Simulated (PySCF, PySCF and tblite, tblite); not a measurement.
# 2-cyclohexen-1-amine (C6H11N): a scan of pyramidal angle, part 2 of 4

PySCF and tblite. Atoms count from 0.

### 8 Shieldings, coordinate held at 26.2: PBE0/pcSseg-1

The job: settings as JSON, then the geometry in Å.

```
{"job": {"kind": "nmr", "xc": "PBE0", "basis": "pcSseg-1", "every": 1, "pop": false}, "charge": 0, "multiplicity": 1}
N     -2.291532     0.718446     0.343635
C     -1.042454     0.463951    -0.340092
C      0.087053     1.357269     0.119272
C      1.327276     0.941728     0.311229
C      1.777555    -0.464004     0.060913
C      0.737199    -1.250546    -0.732298
C     -0.652410    -1.003900    -0.158080
H     -2.281609     0.513889     1.330615
H     -2.737154     1.594771     0.125757
H     -1.227227     0.658438    -1.406940
H     -0.186361     2.386811     0.313383
H      2.086692     1.623046     0.673164
H      2.732000    -0.452629    -0.472121
H      1.956204    -0.952091     1.025354
H      0.754264    -0.926993    -1.775075
H      0.974740    -2.315809    -0.705194
H     -0.653790    -1.238115     0.908840
H     -1.394238    -1.637770    -0.644204
```

Standard output:

```text
coarse grid: 14400 points
cycle   1  E = -289.5091369085  dE =  8.976e-01  |g| = 4.667e-01  |ddm| = 3.743e+00
cycle   2  E = -289.4980551770  dE =  1.108e-02  |g| = 5.325e-01  |ddm| = 9.852e-01
cycle   3  E = -289.5657521036  dE = -6.770e-02  |g| = 3.924e-02  |ddm| = 5.339e-01
cycle   4  E = -289.5660284217  dE = -2.763e-04  |g| = 1.499e-02  |ddm| = 5.524e-02
cycle   5  E = -289.5660726208  dE = -4.420e-05  |g| = 6.640e-03  |ddm| = 1.992e-02
cycle   6  E = -289.5660826762  dE = -1.006e-05  |g| = 1.609e-03  |ddm| = 7.399e-03
cycle   7  E = -289.5660832719  dE = -5.958e-07  |g| = 4.427e-04  |ddm| = 1.681e-03
final grid: 137336 points
cycle   8  E = -289.6073742968  dE = -4.616e-05  |g| = 8.709e-03  |ddm| = 3.694e-02
cycle   9  E = -289.6073662744  dE =  8.022e-06  |g| = 1.053e-02  |ddm| = 1.829e-02
cycle  10  E = -289.6073938246  dE = -2.755e-05  |g| = 5.920e-04  |ddm| = 1.002e-02
cycle  11  E = -289.6073938793  dE = -5.473e-08  |g| = 3.487e-04  |ddm| = 8.441e-04
cycle  12  E = -289.6073939090  dE = -2.970e-08  |g| = 7.373e-05  |ddm| = 3.361e-04
cycle  13  E = -289.6073939102  dE = -1.214e-09  |g| = 2.438e-05  |ddm| = 8.829e-05
cycle  14  E = -289.6073939104  dE = -1.417e-10  |g| = 2.576e-06  |ddm| = 2.376e-05
converged SCF energy = -289.6073939104

GIAO shielding tensors (ppm)
atom      isotropic    diamagn.    paramagn.     s11        s22        s33       span
  0 N      222.553     315.766     -93.213    177.760    227.296    262.603     84.843
  1 C      134.775     243.834    -109.058    118.087    132.032    154.208     36.121
  2 C       41.335     254.540    -213.206    -66.231     57.819    132.415    198.646
  3 C       53.763     254.192    -200.429    -53.928     58.839    156.377    210.305
  4 C      157.121     247.307     -90.185    147.150    160.668    163.546     16.396
  5 C      160.135     246.985     -86.850    156.708    159.949    163.748      7.040
  6 C      150.919     246.342     -95.423    139.652    150.922    162.182     22.531
  7 H       31.447      32.101      -0.654     24.800     29.788     39.754     14.953
  8 H       30.728      30.937      -0.208     23.703     27.097     41.385     17.681
  9 H       28.327      30.632      -2.305     24.158     28.369     32.453      8.295
 10 H       25.872      32.156      -6.284     23.875     25.796     27.945      4.069
 11 H       25.843      30.542      -4.699     23.473     26.529     27.527      4.054
 12 H       29.710      28.994       0.716     25.196     27.597     36.336     11.140
 13 H       29.639      29.682      -0.043     26.166     27.289     35.463      9.297
 14 H       30.141      30.681      -0.540     26.143     28.564     35.717      9.574
 15 H       29.894      29.580       0.315     24.789     28.088     36.807     12.018
 16 H       30.760      31.781      -1.021     27.161     30.518     34.601      7.440
 17 H       29.579      30.195      -0.616     25.143     28.466     35.127      9.983
```

Wall time 24 s (1 thread of Intel Xeon Platinum 8488C, shared host); peak memory 0.8 GiB.

Key values: HOMO -6.37 eV, LUMO 0.61 eV; dipole 0.68 D.

### 9 Shieldings, coordinate held at -26.2: PBE0/pcSseg-1

The job: settings as JSON, then the geometry in Å.

```
{"job": {"kind": "nmr", "xc": "PBE0", "basis": "pcSseg-1", "every": 1, "pop": false}, "charge": 0, "multiplicity": 1}
N     -2.200784     0.971568     0.371057
C     -1.004237     0.557131    -0.325072
C      0.149380     1.387934     0.161462
C      1.373975     0.921894     0.336459
C      1.771603    -0.496892     0.066833
C      0.710566    -1.226953    -0.752422
C     -0.673912    -0.940735    -0.183858
H     -2.132007     0.957104     1.376416
H     -3.061344     0.578109     0.026554
H     -1.171283     0.781894    -1.389410
H     -0.093544     2.418659     0.373531
H      2.157933     1.570140     0.705025
H      2.732318    -0.516737    -0.454208
H      1.916652    -1.007746     1.025434
H      0.749354    -0.880942    -1.787772
H      0.907465    -2.301361    -0.749444
H     -0.696392    -1.209535     0.875913
H     -1.430546    -1.535667    -0.701415
```

Standard output:

```text
coarse grid: 14400 points
cycle   1  E = -289.5096421788  dE =  8.953e-01  |g| = 4.645e-01  |ddm| = 3.745e+00
cycle   2  E = -289.4984663335  dE =  1.118e-02  |g| = 5.306e-01  |ddm| = 9.317e-01
cycle   3  E = -289.5657548315  dE = -6.729e-02  |g| = 3.868e-02  |ddm| = 5.098e-01
cycle   4  E = -289.5659809266  dE = -2.261e-04  |g| = 1.976e-02  |ddm| = 5.504e-02
cycle   5  E = -289.5660550634  dE = -7.414e-05  |g| = 9.701e-03  |ddm| = 2.497e-02
cycle   6  E = -289.5660779370  dE = -2.287e-05  |g| = 1.765e-03  |ddm| = 9.306e-03
cycle   7  E = -289.5660786620  dE = -7.250e-07  |g| = 3.199e-04  |ddm| = 1.676e-03
final grid: 137336 points
cycle   8  E = -289.6076171785  dE = -4.404e-05  |g| = 8.630e-03  |ddm| = 3.650e-02
cycle   9  E = -289.6076098802  dE =  7.298e-06  |g| = 1.034e-02  |ddm| = 1.755e-02
cycle  10  E = -289.6076362336  dE = -2.635e-05  |g| = 4.731e-04  |ddm| = 9.534e-03
cycle  11  E = -289.6076362689  dE = -3.530e-08  |g| = 2.647e-04  |ddm| = 7.159e-04
cycle  12  E = -289.6076362853  dE = -1.633e-08  |g| = 7.651e-05  |ddm| = 2.736e-04
cycle  13  E = -289.6076362866  dE = -1.352e-09  |g| = 2.139e-05  |ddm| = 8.018e-05
cycle  14  E = -289.6076362867  dE = -1.082e-10  |g| = 2.764e-06  |ddm| = 2.115e-05
converged SCF energy = -289.6076362867

GIAO shielding tensors (ppm)
atom      isotropic    diamagn.    paramagn.     s11        s22        s33       span
  0 N      221.527     316.270     -94.743    179.294    224.261    261.026     81.732
  1 C      134.356     244.112    -109.757    114.003    135.631    153.433     39.430
  2 C       44.779     252.366    -207.587    -64.396     56.945    141.788    206.184
  3 C       50.579     254.316    -203.737    -60.453     55.835    156.354    216.807
  4 C      157.283     247.323     -90.039    147.163    160.743    163.943     16.779
  5 C      161.376     247.282     -85.906    156.798    162.671    164.661      7.863
  6 C      144.492     247.621    -103.129    125.829    146.098    161.549     35.721
  7 H       31.320      32.279      -0.958     25.353     28.826     39.782     14.428
  8 H       30.819      31.143      -0.324     24.047     27.442     40.969     16.922
  9 H       28.203      30.487      -2.284     23.765     28.380     32.463      8.697
 10 H       25.641      31.155      -5.515     23.521     25.654     27.746      4.225
 11 H       25.659      30.378      -4.719     23.443     26.095     27.438      3.995
 12 H       29.688      29.013       0.675     25.181     27.597     36.286     11.105
 13 H       29.593      29.753      -0.160     26.179     27.198     35.403      9.224
 14 H       30.134      30.857      -0.723     26.152     28.621     35.629      9.476
 15 H       29.988      29.792       0.196     24.819     28.243     36.902     12.083
 16 H       30.633      32.015      -1.382     27.356     30.224     34.318      6.962
 17 H       29.797      31.360      -1.563     25.863     29.125     34.404      8.541
```

Run time: 31 s. Hardware: 1 thread of Intel Xeon Platinum 8488C, shared host; peak memory 0.88 GiB.

This run: HOMO -6.30 eV, LUMO 0.50 eV; dipole 1.19 D.

### 10 Shieldings, coordinate held at 35.7: PBE0/pcSseg-1

The job: settings as JSON, then the geometry in Å.

```
{"job": {"kind": "nmr", "xc": "PBE0", "basis": "pcSseg-1", "every": 1, "pop": false}, "charge": 0, "multiplicity": 1}
N     -2.324637     0.691816     0.326910
C     -1.054558     0.445317    -0.346876
C      0.059932     1.346622     0.124539
C      1.304227     0.942712     0.315880
C      1.769548    -0.457249     0.062196
C      0.738552    -1.253203    -0.734411
C     -0.655085    -1.019699    -0.163886
H     -2.217646     0.559034     1.327894
H     -2.623509     1.649352     0.174209
H     -1.233696     0.637195    -1.415542
H     -0.220746     2.374205     0.322218
H      2.053012     1.632290     0.684107
H      2.724569    -0.433327    -0.469264
H      1.952458    -0.942962     1.027115
H      0.755763    -0.929092    -1.776979
H      0.986550    -2.315901    -0.708898
H     -0.658012    -1.257399     0.902441
H     -1.390153    -1.658348    -0.653740
```

Standard output:

```text
coarse grid: 14400 points
cycle   1  E = -289.5118711832  dE =  8.820e-01  |g| = 4.616e-01  |ddm| = 3.737e+00
cycle   2  E = -289.5017218128  dE =  1.015e-02  |g| = 5.238e-01  |ddm| = 9.880e-01
cycle   3  E = -289.5675173408  dE = -6.580e-02  |g| = 4.077e-02  |ddm| = 5.308e-01
cycle   4  E = -289.5678201064  dE = -3.028e-04  |g| = 1.437e-02  |ddm| = 5.327e-02
cycle   5  E = -289.5678613750  dE = -4.127e-05  |g| = 6.033e-03  |ddm| = 1.870e-02
cycle   6  E = -289.5678696811  dE = -8.306e-06  |g| = 8.703e-04  |ddm| = 6.912e-03
final grid: 137336 points
cycle   7  E = -289.6095011892  dE = -4.572e-05  |g| = 9.316e-03  |ddm| = 3.782e-02
cycle   8  E = -289.6094918093  dE =  9.380e-06  |g| = 1.128e-02  |ddm| = 1.937e-02
cycle   9  E = -289.6095236472  dE = -3.184e-05  |g| = 4.777e-04  |ddm| = 1.072e-02
cycle  10  E = -289.6095236873  dE = -4.010e-08  |g| = 2.267e-04  |ddm| = 6.876e-04
cycle  11  E = -289.6095236983  dE = -1.106e-08  |g| = 8.158e-05  |ddm| = 2.395e-04
cycle  12  E = -289.6095236998  dE = -1.473e-09  |g| = 2.743e-05  |ddm| = 8.714e-05
cycle  13  E = -289.6095237000  dE = -1.805e-10  |g| = 2.857e-06  |ddm| = 2.652e-05
converged SCF energy = -289.6095237000

GIAO shielding tensors (ppm)
atom      isotropic    diamagn.    paramagn.     s11        s22        s33       span
  0 N      212.334     315.548    -103.214    178.526    210.806    247.668     69.142
  1 C      134.018     244.711    -110.693    118.711    129.634    153.710     34.999
  2 C       42.269     255.370    -213.101    -65.167     59.302    132.673    197.841
  3 C       52.731     254.362    -201.632    -55.624     57.359    156.457    212.082
  4 C      157.139     247.389     -90.250    147.166    160.707    163.544     16.377
  5 C      160.491     247.076     -86.584    157.348    160.114    164.012      6.664
  6 C      151.498     246.410     -94.911    139.872    152.925    161.698     21.827
  7 H       31.447      32.112      -0.665     25.246     30.072     39.023     13.777
  8 H       30.824      30.896      -0.073     24.087     27.620     40.765     16.678
  9 H       28.382      30.813      -2.431     24.304     28.277     32.565      8.261
 10 H       25.950      32.502      -6.551     23.965     25.871     28.016      4.051
 11 H       25.816      30.636      -4.819     23.490     26.431     27.528      4.038
 12 H       29.694      29.037       0.658     25.176     27.590     36.317     11.141
 13 H       29.637      29.713      -0.076     26.136     27.279     35.496      9.360
 14 H       30.147      30.739      -0.592     26.138     28.523     35.781      9.643
 15 H       29.896      29.596       0.300     24.796     28.068     36.824     12.028
 16 H       30.775      31.740      -0.964     27.141     30.404     34.781      7.641
 17 H       29.562      30.158      -0.595     25.064     28.439     35.184     10.120
```

Wall time 28 s (1 thread of Intel Xeon Platinum 8488C, shared host); peak memory 0.81 GiB.

Key values: HOMO -6.66 eV, LUMO 0.52 eV; dipole 1.11 D.

### 11 Shieldings, coordinate held at 13.6: PBE0/pcSseg-1

The job: settings as JSON, then the geometry in Å.

```
{"job": {"kind": "nmr", "xc": "PBE0", "basis": "pcSseg-1", "every": 1, "pop": false}, "charge": 0, "multiplicity": 1}
N     -2.257462     0.763215     0.370358
C     -1.031080     0.483600    -0.325878
C      0.113736     1.365145     0.125430
C      1.351186     0.937573     0.307884
C      1.785051    -0.473416     0.056763
C      0.733778    -1.245812    -0.735838
C     -0.649602    -0.989631    -0.150312
H     -2.322008     0.516386     1.338179
H     -2.868963     1.480243     0.037758
H     -1.220477     0.681586    -1.390769
H     -0.149535     2.396068     0.323467
H      2.119388     1.610750     0.666634
H      2.739705    -0.474844    -0.476027
H      1.956459    -0.962489     1.022194
H      0.748691    -0.916582    -1.777257
H      0.961073    -2.313602    -0.716772
H     -0.643862    -1.224293     0.916513
H     -1.399412    -1.620070    -0.629791
```

Standard output:

```text
coarse grid: 14400 points
cycle   1  E = -289.5044153505  dE =  9.110e-01  |g| = 4.711e-01  |ddm| = 3.749e+00
cycle   2  E = -289.4921391280  dE =  1.228e-02  |g| = 5.418e-01  |ddm| = 9.546e-01
cycle   3  E = -289.5618839510  dE = -6.974e-02  |g| = 3.712e-02  |ddm| = 5.274e-01
cycle   4  E = -289.5621156501  dE = -2.317e-04  |g| = 1.711e-02  |ddm| = 5.661e-02
cycle   5  E = -289.5621723605  dE = -5.671e-05  |g| = 8.019e-03  |ddm| = 2.232e-02
cycle   6  E = -289.5621874196  dE = -1.506e-05  |g| = 1.974e-03  |ddm| = 8.215e-03
cycle   7  E = -289.5621883518  dE = -9.322e-07  |g| = 3.531e-04  |ddm| = 1.900e-03
final grid: 137336 points
cycle   8  E = -289.6034723060  dE = -4.545e-05  |g| = 8.572e-03  |ddm| = 3.609e-02
cycle   9  E = -289.6034647066  dE =  7.599e-06  |g| = 1.033e-02  |ddm| = 1.785e-02
cycle  10  E = -289.6034912936  dE = -2.659e-05  |g| = 5.316e-04  |ddm| = 9.758e-03
cycle  11  E = -289.6034913386  dE = -4.505e-08  |g| = 2.983e-04  |ddm| = 7.609e-04
cycle  12  E = -289.6034913596  dE = -2.095e-08  |g| = 7.973e-05  |ddm| = 2.973e-04
cycle  13  E = -289.6034913610  dE = -1.450e-09  |g| = 2.502e-05  |ddm| = 9.222e-05
cycle  14  E = -289.6034913612  dE = -1.464e-10  |g| = 2.790e-06  |ddm| = 2.355e-05
converged SCF energy = -289.6034913612

GIAO shielding tensors (ppm)
atom      isotropic    diamagn.    paramagn.     s11        s22        s33       span
  0 N      234.065     316.253     -82.188    178.063    243.497    280.636    102.573
  1 C      135.285     243.165    -107.881    116.317    135.075    154.462     38.145
  2 C       40.151     253.693    -213.542    -67.225     56.871    130.809    198.034
  3 C       54.289     254.093    -199.804    -53.147     60.116    155.897    209.044
  4 C      157.088     247.203     -90.115    147.152    160.601    163.511     16.360
  5 C      159.609     246.948     -87.339    155.654    159.535    163.639      7.985
  6 C      149.528     246.291     -96.763    138.003    147.932    162.649     24.645
  7 H       31.560      32.090      -0.531     24.501     29.487     40.691     16.190
  8 H       30.591      30.993      -0.402     23.463     26.415     41.894     18.432
  9 H       28.308      30.593      -2.285     24.167     28.558     32.198      8.031
 10 H       25.779      31.746      -5.967     23.744     25.741     27.851      4.107
 11 H       25.858      30.458      -4.599     23.463     26.557     27.555      4.092
 12 H       29.724      28.947       0.777     25.223     27.597     36.352     11.129
 13 H       29.631      29.638      -0.007     26.226     27.266     35.399      9.173
 14 H       30.126      30.660      -0.534     26.192     28.611     35.575      9.383
 15 H       29.895      29.583       0.312     24.774     28.110     36.802     12.027
 16 H       30.688      31.775      -1.087     27.196     30.560     34.308      7.112
 17 H       29.607      30.304      -0.697     25.314     28.522     34.984      9.669
```

Wall time 26 s (1 thread of Intel Xeon Platinum 8488C, shared host); peak memory 0.83 GiB.

Key values: HOMO -6.13 eV, LUMO 0.68 eV; dipole 0.25 D.

### 12 Shieldings, coordinate held at -13.6: PBE0/pcSseg-1

The job: settings as JSON, then the geometry in Å.

```
{"job": {"kind": "nmr", "xc": "PBE0", "basis": "pcSseg-1", "every": 1, "pop": false}, "charge": 0, "multiplicity": 1}
N     -2.204815     0.914557     0.388710
C     -1.013269     0.530613    -0.315361
C      0.138697     1.370830     0.163069
C      1.367414     0.915700     0.339722
C      1.779135    -0.497616     0.064950
C      0.722854    -1.230943    -0.756551
C     -0.661275    -0.965504    -0.178345
H     -2.161249     1.013300     1.383717
H     -3.100502     0.736946    -0.018281
H     -1.185914     0.752126    -1.379351
H     -0.108660     2.401764     0.372251
H      2.145387     1.571640     0.707789
H      2.739187    -0.504726    -0.457947
H      1.931121    -1.010915     1.020901
H      0.752966    -0.870813    -1.787315
H      0.933798    -2.302358    -0.766872
H     -0.674269    -1.233407     0.880759
H     -1.414188    -1.569623    -0.688959
```

Standard output:

```text
coarse grid: 14400 points
cycle   1  E = -289.5045565056  dE =  9.112e-01  |g| = 4.700e-01  |ddm| = 3.755e+00
cycle   2  E = -289.4920172261  dE =  1.254e-02  |g| = 5.415e-01  |ddm| = 9.273e-01
cycle   3  E = -289.5617193517  dE = -6.970e-02  |g| = 3.614e-02  |ddm| = 5.149e-01
cycle   4  E = -289.5619146110  dE = -1.953e-04  |g| = 1.921e-02  |ddm| = 5.426e-02
cycle   5  E = -289.5619854074  dE = -7.080e-05  |g| = 9.275e-03  |ddm| = 2.417e-02
cycle   6  E = -289.5620062166  dE = -2.081e-05  |g| = 1.776e-03  |ddm| = 8.929e-03
cycle   7  E = -289.5620069554  dE = -7.388e-07  |g| = 3.141e-04  |ddm| = 1.662e-03
final grid: 137336 points
cycle   8  E = -289.6037781217  dE = -4.365e-05  |g| = 8.559e-03  |ddm| = 3.566e-02
cycle   9  E = -289.6037709793  dE =  7.142e-06  |g| = 1.025e-02  |ddm| = 1.744e-02
cycle  10  E = -289.6037969112  dE = -2.593e-05  |g| = 4.642e-04  |ddm| = 9.455e-03
cycle  11  E = -289.6037969474  dE = -3.613e-08  |g| = 2.389e-04  |ddm| = 6.935e-04
cycle  12  E = -289.6037969602  dE = -1.278e-08  |g| = 8.037e-05  |ddm| = 2.544e-04
cycle  13  E = -289.6037969616  dE = -1.495e-09  |g| = 2.275e-05  |ddm| = 8.464e-05
cycle  14  E = -289.6037969618  dE = -1.208e-10  |g| = 2.845e-06  |ddm| = 2.221e-05
converged SCF energy = -289.6037969618

GIAO shielding tensors (ppm)
atom      isotropic    diamagn.    paramagn.     s11        s22        s33       span
  0 N      233.187     316.737     -83.550    179.720    239.952    279.891    100.171
  1 C      134.796     243.427    -108.631    112.764    137.790    153.835     41.071
  2 C       43.749     252.376    -208.627    -64.627     57.805    138.070    202.697
  3 C       50.314     254.218    -203.904    -60.679     55.711    155.910    216.589
  4 C      157.184     247.263     -90.079    146.912    160.642    163.998     17.086
  5 C      161.153     247.308     -86.155    156.196    162.832    164.431      8.235
  6 C      144.194     246.885    -102.690    125.265    145.655    161.663     36.398
  7 H       31.340      32.260      -0.920     24.878     28.517     40.625     15.746
  8 H       30.748      31.173      -0.425     23.681     26.839     41.724     18.044
  9 H       28.164      30.471      -2.307     23.702     28.548     32.241      8.539
 10 H       25.678      31.269      -5.592     23.562     25.712     27.759      4.197
 11 H       25.666      30.385      -4.719     23.460     26.060     27.478      4.017
 12 H       29.706      28.979       0.727     25.223     27.589     36.306     11.083
 13 H       29.594      29.671      -0.077     26.230     27.179     35.372      9.142
 14 H       30.151      30.831      -0.680     26.249     28.669     35.535      9.286
 15 H       29.990      29.717       0.273     24.776     28.251     36.943     12.167
 16 H       30.561      31.672      -1.111     27.353     30.178     34.151      6.799
 17 H       29.755      31.059      -1.303     25.874     29.093     34.299      8.425
```

Run time: 24 s. Hardware: 1 thread of Intel Xeon Platinum 8488C, shared host; peak memory 0.8 GiB.

This run: HOMO -6.06 eV, LUMO 0.52 eV; dipole 0.72 D.

(Part 2 of 4 ends here.)
